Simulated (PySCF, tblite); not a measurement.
**C4H12BCl2Ga: geometry, infrared bands and NMR shifts**

Wanted: the infrared bands and NMR shifts of C4H12BCl2Ga (`CCCC[BH-]1[Cl+][GaH2-][Cl+]1`), by calculation.

Computed with tblite 0.8.0 and PySCF 2.14.0, with density-fitted response routines of our own, on a single molecule in the gas phase. Atoms are numbered from 0 throughout.

### 1 The starting structure

20 atoms, charge 0, multiplicity 1; geometry from: force field or distance geometry start.

Bonds of the start (Å): C0–C1 1.49, C1–C2 1.53, C2–C3 1.49, C3–B4 1.58, B4–Cl5 1.85, Cl5–Ga6 2.23, Ga6–Cl7 2.21, Cl7–B4 1.87, C0–H8 1.13, C0–H9 1.13, C0–H10 1.10, C1–H11 1.11, C1–H12 1.13, C2–H13 1.11, C2–H14 1.12, C3–H15 1.13, C3–H16 1.09, B4–H17 1.19, Ga6–H18 1.58, Ga6–H19 1.58.

### 2 Optimising the geometry with GFN2-xTB

The job: settings as JSON, then the geometry in Å.

```
{"job": {"kind": "relax", "xc": "GFN2-xTB", "basis": "xTB"}, "charge": 0, "multiplicity": 1}
C     -2.796500    -0.645000    -0.583700
C     -2.249600     0.632100    -0.051700
C     -0.764300     0.549400     0.319900
C     -0.036600     0.214400    -0.938200
B      1.527200     0.082300    -0.742200
Cl     2.176700    -1.563200    -0.207400
Ga     4.010800    -0.405800     0.318600
Cl     2.192700     0.721300     0.880200
H     -2.626900    -1.479600     0.155600
H     -3.919400    -0.501800    -0.639800
H     -2.396700    -0.962200    -1.554400
H     -2.440800     1.430400    -0.804600
H     -2.788000     0.992700     0.875300
H     -0.368800     1.504900     0.711500
H     -0.620500    -0.236600     1.100800
H     -0.388500    -0.826100    -1.206300
H     -0.317300     0.837600    -1.790300
H      2.189600     0.550300    -1.615100
H      4.865500    -0.972400     1.525800
H      4.746300     0.088200    -0.986200
```

Started as:

```
$ OMP_NUM_THREADS=1 python probes_run.py task.json out
```

The driver reads the jobs from task.json and runs them one after another.

The log of the run:

```text
step      E/eV     max force
  0    -715.70735    2.901
  1    -716.11898    1.963
  2    -716.32694    1.010
  3    -716.43513    0.566
  4    -716.48161    0.550
  5    -716.51075    0.554
  6    -716.54808    0.472
  7    -716.57362    0.296
  8    -716.58746    0.357
  9    -716.59577    0.317
 10    -716.60263    0.241
 11    -716.60856    0.213
 12    -716.61403    0.243
 13    -716.61980    0.210
 14    -716.62603    0.190
 15    -716.63176    0.159
 16    -716.63625    0.152
 17    -716.63987    0.178
 18    -716.64403    0.211
 19    -716.64988    0.234
 20    -716.65696    0.224
 21    -716.66410    0.183
 22    -716.67030    0.214
 23    -716.67603    0.248
 24    -716.68228    0.252
 25    -716.68847    0.192
 26    -716.69370    0.153
 27    -716.69856    0.151
 28    -716.70298    0.168
 29    -716.70657    0.179
 30    -716.70992    0.154
 31    -716.71331    0.122
 32    -716.71677    0.141
 33    -716.72074    0.189
 34    -716.72607    0.215
 35    -716.73360    0.213
 36    -716.74338    0.225
 37    -716.75409    0.231
 38    -716.76383    0.215
 39    -716.77246    0.226
 40    -716.78105    0.270
 41    -716.78110    0.469
 42    -716.79759    0.357
 43    -716.80645    0.250
 44    -716.82007    0.189
 45    -716.82531    0.209
 46    -716.83252    0.217
 47    -716.83955    0.207
 48    -716.84690    0.165
 49    -716.85340    0.184
 50    -716.86137    0.212
 51    -716.87186    0.281
 52    -716.88538    0.270
 53    -716.89536    0.266
 54    -716.90255    0.291
 55    -716.91617    0.278
 56    -716.92839    0.229
 57    -716.94148    0.282
 58    -716.95211    0.243
 59    -716.96201    0.161
 60    -716.96604    0.187
 61    -716.96787    0.216
 62    -716.97293    0.103
 63    -716.97505    0.099
 64    -716.98015    0.099
 65    -716.98305    0.100
 66    -716.98611    0.109
 67    -716.98814    0.107
 68    -716.99071    0.098
 69    -716.99335    0.116
 70    -716.99592    0.112
 71    -716.99815    0.091
 72    -717.00032    0.080
 73    -717.00238    0.080
 74    -717.00413    0.070
 75    -717.00543    0.074
 76    -717.00642    0.065
 77    -717.00723    0.055
 78    -717.00812    0.052
 79    -717.00889    0.062
 80    -717.00987    0.066
 81    -717.01068    0.062
 82    -717.01134    0.053
 83    -717.01184    0.045
 84    -717.01235    0.044
 85    -717.01288    0.047
 86    -717.01339    0.048
 87    -717.01385    0.045
 88    -717.01430    0.041
 89    -717.01473    0.045
 90    -717.01511    0.039
 91    -717.01543    0.045
 92    -717.01580    0.048
 93    -717.01635    0.051
 94    -717.01714    0.057
 95    -717.01798    0.054
 96    -717.01863    0.046
 97    -717.01913    0.049
 98    -717.01966    0.056
 99    -717.02038    0.060
100    -717.02117    0.066
101    -717.02182    0.050
102    -717.02233    0.058
103    -717.02281    0.053
104    -717.02318    0.071
105    -717.02371    0.044
106    -717.02408    0.029
107    -717.02429    0.033
108    -717.02455    0.031
109    -717.02479    0.024
110    -717.02491    0.016
111    -717.02496    0.012
112    -717.02500    0.011
113    -717.02503    0.011
114    -717.02506    0.008
```

The steps of the relaxation: (not every step is listed)

| step | energy from step 0 (eV) | largest force (eV/Å) |
| --- | --- | --- |
| 0 | 0.0000 | 2.9007 |
| 1 | -0.4116 | 1.9632 |
| 2 | -0.6196 | 1.0100 |
| 3 | -0.7278 | 0.5661 |
| 4 | -0.7743 | 0.5497 |
| 5 | -0.8034 | 0.5543 |
| 6 | -0.8407 | 0.4718 |
| 7 | -0.8663 | 0.2962 |
| 8 | -0.8801 | 0.3566 |
| 18 | -0.9367 | 0.2112 |
| 28 | -0.9956 | 0.1683 |
| 38 | -1.0565 | 0.2146 |
| 48 | -1.1395 | 0.1648 |
| 58 | -1.2448 | 0.2425 |
| 68 | -1.2834 | 0.0977 |
| 78 | -1.3008 | 0.0522 |
| 88 | -1.3070 | 0.0406 |
| 98 | -1.3123 | 0.0559 |
| 108 | -1.3172 | 0.0315 |
| 109 | -1.3174 | 0.0238 |
| 110 | -1.3176 | 0.0156 |
| 111 | -1.3176 | 0.0122 |
| 112 | -1.3176 | 0.0112 |
| 113 | -1.3177 | 0.0112 |
| 114 | -1.3177 | 0.0082 |

Distances of close pairs at the start and the end, largest changes first:

| bond | before (Å) | after (Å) | change (Å) |
| --- | --- | --- | --- |
| B4–Cl5 | 1.848 | 1.905 | +0.057 |
| Ga6–Cl7 | 2.212 | 2.263 | +0.051 |
| C0–H9 | 1.133 | 1.088 | -0.046 |
| C2–C3 | 1.492 | 1.532 | +0.041 |
| C0–H8 | 1.128 | 1.088 | -0.040 |
| C3–H15 | 1.131 | 1.092 | -0.039 |
| B4–Cl7 | 1.866 | 1.905 | +0.039 |
| C1–H12 | 1.131 | 1.093 | -0.038 |

The final coordinates are the input of the step that follows.

### 3 Harmonic vibrations with GFN2-xTB

The job: settings as JSON, then the geometry in Å.

```
{"job": {"kind": "ir", "xc": "GFN2-xTB", "basis": "xTB"}, "charge": 0, "multiplicity": 1}
C     -2.707846    -0.671943    -0.186833
C     -1.834992     0.449253     0.364695
C     -0.342380     0.229454     0.113913
C      0.058035     0.351568    -1.360255
B      1.633235     0.202078    -1.648974
Cl     2.276462    -1.441625    -0.933102
Ga     3.082543    -0.264276     0.822080
Cl     2.618923     1.441729    -0.590490
H     -2.397993    -1.631621     0.221866
H     -3.748388    -0.505490     0.082650
H     -2.643616    -0.721529    -1.270658
H     -2.137727     1.399159    -0.082115
H     -1.998904     0.523157     1.442645
H      0.210750     0.975911     0.700541
H     -0.068657    -0.764964     0.490698
H     -0.481247    -0.403758    -1.935591
H     -0.287522     1.319892    -1.731756
H      1.986172     0.293686    -2.768479
H      2.160526    -0.317415     2.066462
H      4.617480    -0.452588     0.970575
```

The log of the run:

```text
mode    cm-1     km/mol
  1      31.7      0.01
  2      65.5      0.85
  3      83.8      0.21
  4     121.6      0.15
  5     158.7      0.06
  6     179.8     12.22
  7     215.6      5.16
  8     224.8      7.68
  9     235.3     18.61
 10     286.6      1.28
 11     319.0     22.23
 12     337.2      0.25
 13     382.6      2.02
 14     413.7      1.45
 15     428.2     69.10
 16     483.2     13.09
 17     524.0    307.73
 18     593.5     12.48
 19     707.0    358.41
 20     760.7     27.82
 21     804.7      3.49
 22     865.1      7.14
 23     922.7      2.45
 24     939.7      0.70
 25     980.4    126.75
 26    1028.6      5.43
 27    1046.6    119.82
 28    1062.4     23.04
 29    1119.6      7.06
 30    1137.7      2.40
 31    1198.3      6.77
 32    1250.5      6.68
 33    1277.3      3.61
 34    1289.8      1.59
 35    1354.2      3.21
 36    1356.7      0.03
 37    1416.5      3.48
 38    1463.5      1.97
 39    1487.7      7.42
 40    1492.7      1.14
 41    1504.7      3.55
 42    1509.3      3.29
 43    1699.5    434.43
 44    1710.1    207.71
 45    2584.4     71.01
 46    2885.5     49.31
 47    2902.4     77.70
 48    2964.6     23.44
 49    2968.1     47.98
 50    2979.2     42.24
 51    2988.8     14.61
 52    3029.7     50.88
 53    3035.4     51.79
 54    3045.6     29.92
```

The strongest bands and the atoms that carry them (share of the mass-weighted mode):

| cm⁻¹ | km/mol | atoms |
| --- | --- | --- |
| 524 | 307.7 | H19 46 %, H18 41 % |
| 707 | 358.4 | H18 54 %, H19 44 % |
| 980 | 126.8 | H17 72 % |
| 1047 | 119.8 | H17 47 %, B4 30 %, C3 11 % |
| 1700 | 434.4 | H19 93 % |
| 1710 | 207.7 | H18 93 % |
| 2584 | 71.0 | H17 92 % |
| 2902 | 77.7 | H14 75 %, H13 19 % |

### 4 Shielding tensors: PBE0/pcSseg-1

Same as in step 3 but for these lines:

```diff
@@ -1,2 +1,2 @@
-{"job": {"kind": "ir", "xc": "GFN2-xTB", "basis": "xTB"}, "charge": 0, "multiplicity": 1}
+{"job": {"kind": "nmr", "xc": "PBE0", "basis": "pcSseg-1"}, "charge": 0, "multiplicity": 1}
 C     -2.707846    -0.671943    -0.186833
```

With the program's defaults for keys left out, this is: GIAO PBE0/pcSseg-1 NMR shielding, non-relativistic, gas phase.

The log of the run:

```text
coarse grid: 75616 points
cycle   1  E = -3028.6601627689  dE =  2.111e-01  |g| = 1.043e+00  |ddm| = 3.985e+00
cycle   2  E = -3028.6049948156  dE =  5.517e-02  |g| = 1.216e+00  |ddm| = 1.342e+00
cycle   3  E = -3028.7749142730  dE = -1.699e-01  |g| = 6.873e-02  |ddm| = 7.975e-01
cycle   4  E = -3028.7754861893  dE = -5.719e-04  |g| = 1.796e-02  |ddm| = 6.427e-02
cycle   5  E = -3028.7755615127  dE = -7.532e-05  |g| = 4.583e-03  |ddm| = 1.833e-02
cycle   6  E = -3028.7755664192  dE = -4.906e-06  |g| = 1.041e-03  |ddm| = 4.852e-03
final grid: 157288 points
cycle   7  E = -3028.7756561613  dE = -7.453e-08  |g| = 1.106e-03  |ddm| = 2.829e-03
cycle   8  E = -3028.7756560893  dE =  7.206e-08  |g| = 1.285e-03  |ddm| = 1.997e-03
cycle   9  E = -3028.7756564111  dE = -3.218e-07  |g| = 7.180e-05  |ddm| = 1.003e-03
cycle  10  E = -3028.7756564121  dE = -1.015e-09  |g| = 1.582e-05  |ddm| = 8.146e-05
cycle  11  E = -3028.7756564122  dE = -3.911e-11  |g| = 3.451e-06  |ddm| = 1.394e-05
converged SCF energy = -3028.7756564122

GIAO shielding tensors (ppm)
atom      isotropic    diamagn.    paramagn.     s11        s22        s33       span
  0 C      171.748     246.269     -74.520    155.414    173.138    186.693     31.280
  1 C      158.626     245.201     -86.576    148.774    155.672    171.430     22.656
  2 C      156.527     250.527     -94.000    145.946    153.671    169.963     24.016
  3 C      159.951     248.448     -88.497    147.517    159.972    172.364     24.847
  4 B       92.288     187.450     -95.162     73.571     99.408    103.883     30.312
  5 Cl     920.129    1149.331    -229.202    726.443    981.413   1052.531    326.088
  6 Ga    1426.908    2637.814   -1210.905   1234.027   1344.937   1701.761    467.735
  7 Cl     921.963    1149.239    -227.276    726.936    983.797   1055.156    328.220
  8 H       31.047      29.824       1.222     26.620     29.690     36.831     10.212
  9 H       30.491      27.183       3.309     25.688     27.415     38.371     12.683
 10 H       30.398      29.844       0.554     25.299     30.512     35.383     10.084
 11 H       30.451      30.815      -0.364     25.716     29.631     36.006     10.290
 12 H       29.798      30.499      -0.701     24.016     29.072     36.307     12.291
 13 H       29.458      33.094      -3.636     22.883     30.290     35.202     12.319
 14 H       30.081      33.526      -3.444     24.339     31.451     34.453     10.114
 15 H       30.407      32.020      -1.613     25.330     30.386     35.505     10.175
 16 H       31.180      31.628      -0.448     26.649     29.688     37.205     10.556
 17 H       27.238      28.974      -1.736     25.385     25.743     30.588      5.203
 18 H       26.073      28.223      -2.150     19.174     22.995     36.051     16.877
 19 H       26.356      27.556      -1.201     20.067     20.546     38.454     18.387
```

Wall time 1.7 min (1 thread of Arm Neoverse N1, shared host); peak memory 1 GiB.

Shifts follow as δ = σ(reference) − σ, with reference shieldings (ppm) from runs at the same level and on the same kind of geometry: 1H TMS 31.72, 13C TMS 186.9, 11B BF3·OEt2 100.1, 35Cl HCl 950. The references are single molecules in the gas phase. Atoms listed in one row are averaged.

| atoms | environment | σ (ppm) | δ (ppm) |
| --- | --- | --- | --- |
| C2 | sp3 CH2 | 156.5 | 30.4 |
| C1 | sp3 CH2 | 158.6 | 28.3 |
| C3 | sp3 CH2 bonded to B | 160.0 | 27.0 |
| C0 | methyl carbon | 171.7 | 15.2 |
| H18 | hydrogen on a Ga bonded to 2 Cl, in a 4-membered ring | 26.07 | 5.64 |
| H19 | hydrogen on a Ga bonded to 2 Cl, in a 4-membered ring | 26.36 | 5.36 |
| H17 | hydrogen on a boron bonded to C, 2 Cl, in a 4-membered ring | 27.24 | 4.48 |
| H13, H14 | hydrogen on an sp3 CH2 | 29.77 | 1.95 |
| H11, H12 | hydrogen on an sp3 CH2 | 30.12 | 1.59 |
| H8, H9, H10 | hydrogen on a methyl carbon | 30.65 | 1.07 |
| H15, H16 | hydrogen on an sp3 CH2 bonded to B | 30.79 | 0.92 |
| B4 | boron bonded to C, 2 Cl, H, in a 4-membered ring | 92.3 | 7.8 |
| Cl5, Cl7 | chlorine bonded to B, Ga, in a 4-membered ring | 921 | 29 |
| Ga6 | Ga bonded to 2 Cl, 2 H, in a 4-membered ring | 1427 | – |

The run also stored atomic charges by several schemes (e):

| atoms | Mulliken | IAO | Hirshfeld | ESP fit |
| --- | --- | --- | --- | --- |
| C0 | -0.28 | -0.42 | -0.12 | -0.24 |
| C1 | -0.22 | -0.24 | -0.07 | 0.00 |
| C2 | -0.31 | -0.24 | -0.08 | 0.09 |
| C3 | -0.38 | -0.39 | -0.16 | 0.05 |
| B4 | 0.16 | -0.06 | 0.05 | -0.04 |
| Cl5, Cl7 | -0.23 | -0.03 | 0.03 | -0.10 |
| Ga6 | 0.47 | 0.46 | 0.34 | 0.63 |

Mayer bond orders: C0–C1 1.06, C1–C2 1.06, C2–C3 1.03, C3–B4 0.99, B4–Cl5 0.65, Cl5–Ga6 0.52, Ga6–Cl7 0.52, Cl7–B4 0.65.

### 5 Outcome

| quantity | value |
| --- | --- |
| strongest single infrared mode (GFN2-xTB) | 1700 cm⁻¹, 434 km/mol |
| zero-point energy (GFN2-xTB) | 94.1 kcal/mol |
| 13C shifts against TMS (PBE0/pcSseg-1) | 30.4, 28.3, 27.0, 15.2 ppm |
| 1H shifts against TMS (PBE0/pcSseg-1, means over atoms taken as alike) | 5.64, 5.36, 4.48, 1.95, 1.59, 1.07, 0.92 ppm |
| 11B shifts against BF3·OEt2 (PBE0/pcSseg-1) | 7.8 ppm |
| 35Cl shifts against HCl (PBE0/pcSseg-1, means over atoms taken as alike) | 29 ppm |
| shieldings of Ga (PBE0/pcSseg-1) | Ga6 1426.9 ppm |

Over 114 steps the energy fell by 1.318 eV; of the close pairs, B4–Cl5 changed most, 1.848 to 1.905 Å. All 54 modes are real, so the xTB geometry is a minimum. The strongest single mode, at 1700 cm⁻¹, moves mainly H19. GFN2-xTB is a fitted tight-binding method: band positions and strengths are rough. Its intensities can rank the bands wrongly. At PBE0/pcSseg-1: The widest tensor belongs to Ga6: span 468 ppm, with a paramagnetic part of -1211 ppm. Spin-orbit coupling is left out, which matters for shieldings and couplings at and beside the heavy atoms.
